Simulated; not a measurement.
# LuZr3: the cost of one run

Program: an electronic-structure code. Level of theory: DFT PBE, scalar-relativistic, plane waves, PAW. These are calculated values, not measurements.

1 further run of the same task is left out (set aside as unsound or not needed).

## Step 1: The structure to begin with

The structure is cubic, space group Pm-3m (No. 221). The conventional cell has a = 4.595 Å, b = 4.595 Å, c = 4.595 Å, α = 90.00°, β = 90.00°, γ = 90.00°. Around Lu (site symmetry m-3m) lie 12 Zr at 3.25 Å. Around Zr (site symmetry 4/mmm) lie 4 Lu at 3.25 Å and 8 Zr at 3.25 Å.

Coordinates:

```xyz
4
Lattice="4.5953 0.0000 0.0000 0.0000 4.5953 0.0000 0.0000 0.0000 4.5953" Properties=species:S:1:pos:R:3 pbc="T T T"
Lu    0.0000    0.0000    0.0000
Zr    0.0000    2.2977    2.2977
Zr    2.2977    2.2977    0.0000
Zr    2.2977    0.0000    2.2977
```

It is the end of an earlier relaxation with the same method, from a generated guess; it needn't be the stable form of this composition. At a tolerance of 0.05 Å it has space group Pm-3m (No. 221); it has 24.26 Å³/atom, an uncorrected energy of +0.08 eV/atom over the elements.

## Step 2: Static run: bands, density of states and charges

Contents of input.yaml:

```yaml
crystal:
  lattice:
    - [4.5953286, 0.0, 0.0]
    - [0.0, 4.5953286, 0.0]
    - [0.0, 0.0, 4.5953286]
  atoms:
    - { symbol: Lu, position: [0.0, 0.0, 0.0] }
    - { symbol: Zr, position: [0.0, 0.5, 0.5] }
    - { symbol: Zr, position: [0.5, 0.5, 0.0] }
    - { symbol: Zr, position: [0.5, 0.0, 0.5] }
basis:
  ecutwfc: 420
kpoints:
  mp_grid: { grid: [10, 10, 10] }
  band_path:
    path:
      - [[0.0, 0.0, 0.0], [0.0, 0.5, 0.0], [0.5, 0.5, 0.0], [0.0, 0.0, 0.0], [0.5, 0.5, 0.5], [0.0, 0.5, 0.0]]
      - [[0.5, 0.5, 0.5], [0.5, 0.5, 0.0]]
    npoints: 14
hamiltonian:
  xc: pbe
scf:
  occupations: { method: gaussian, width: 0.1 }
  n_extra_bands: 10
output:
  forces: true
  stress: true
  eigenvalues: true
  populations: true
  dos: { projected: true, de: 0.02, nscf_kmesh: { grid: [12, 12, 12] } }
  bader: true
  write_density: true
  write_potential: true
  elf: true
  volumetric_format: npy
```

Started as:

```sh
dft run input.yaml --threads 1 --pin off --max-ram 3072MiB --backend cpu --events-out ev --progress --plain --runs-dir out
```

Q: Estimate wall time and peak memory on 1 thread of Intel Xeon 6975P-C (Granite Rapids), shared host.

About 27 s, with a peak of 0.55 GiB.
